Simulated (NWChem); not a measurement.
C₅H₈; SMILES CC(=C=C)C

Results from NWChem. Pople sets run with spherical d functions. Each level has its own optimisation; frequencies are unscaled. Brackets give each atom's bonded neighbours.

| level | r C–C [C(CC)–C(CHH)] (Å) | r C–H [C(CHH)–H(C)] (Å) | r C–C [C(CC)–C(CCC)] (Å) | r C–C [C(CCC)–C(CHHH)] (Å) | highest harmonic frequency (cm⁻¹) | lowest (cm⁻¹) | zero-point energy (kcal/mol) | dipole (D) |
|---|---|---|---|---|---|---|---|---|
| Hartree-Fock/STO-3G | 1.288 | 1.083 | 1.292 | 1.530 | 3768 | 153 | 83.8 | 0.50 |
| Hartree-Fock/3-21G | 1.294 | 1.075 | 1.293 | 1.520 | 3365 | 173 | 75.8 | 0.58 |
| Hartree-Fock/6-31G* | 1.298 | 1.077 | 1.299 | 1.512 | 3389 | 178 | 75.6 | 0.54 |
| B3LYP/6-31G* | 1.308 | 1.089 | 1.312 | 1.515 | 3198 | 173 | 70.8 | 0.58 |
| LDA (Slater exchange, VWN5)/def2-SVP | 1.310 | 1.107 | 1.317 | 1.495 | 3117 | 171 | 67.8 | 0.65 |
| PBE/def2-SVP | 1.318 | 1.105 | 1.325 | 1.514 | 3120 | 164 | 68.0 | 0.64 |
| BLYP/def2-SVP | 1.320 | 1.105 | 1.325 | 1.524 | 3089 | 162 | 67.8 | 0.62 |
| PBE0/def2-SVP | 1.309 | 1.096 | 1.315 | 1.505 | ? | 166 | 70.4 | 0.63 |

**Question.** What belongs in the gaps?

**Answer.** 
- PBE0/def2-SVP, highest harmonic frequency (cm⁻¹): 3223
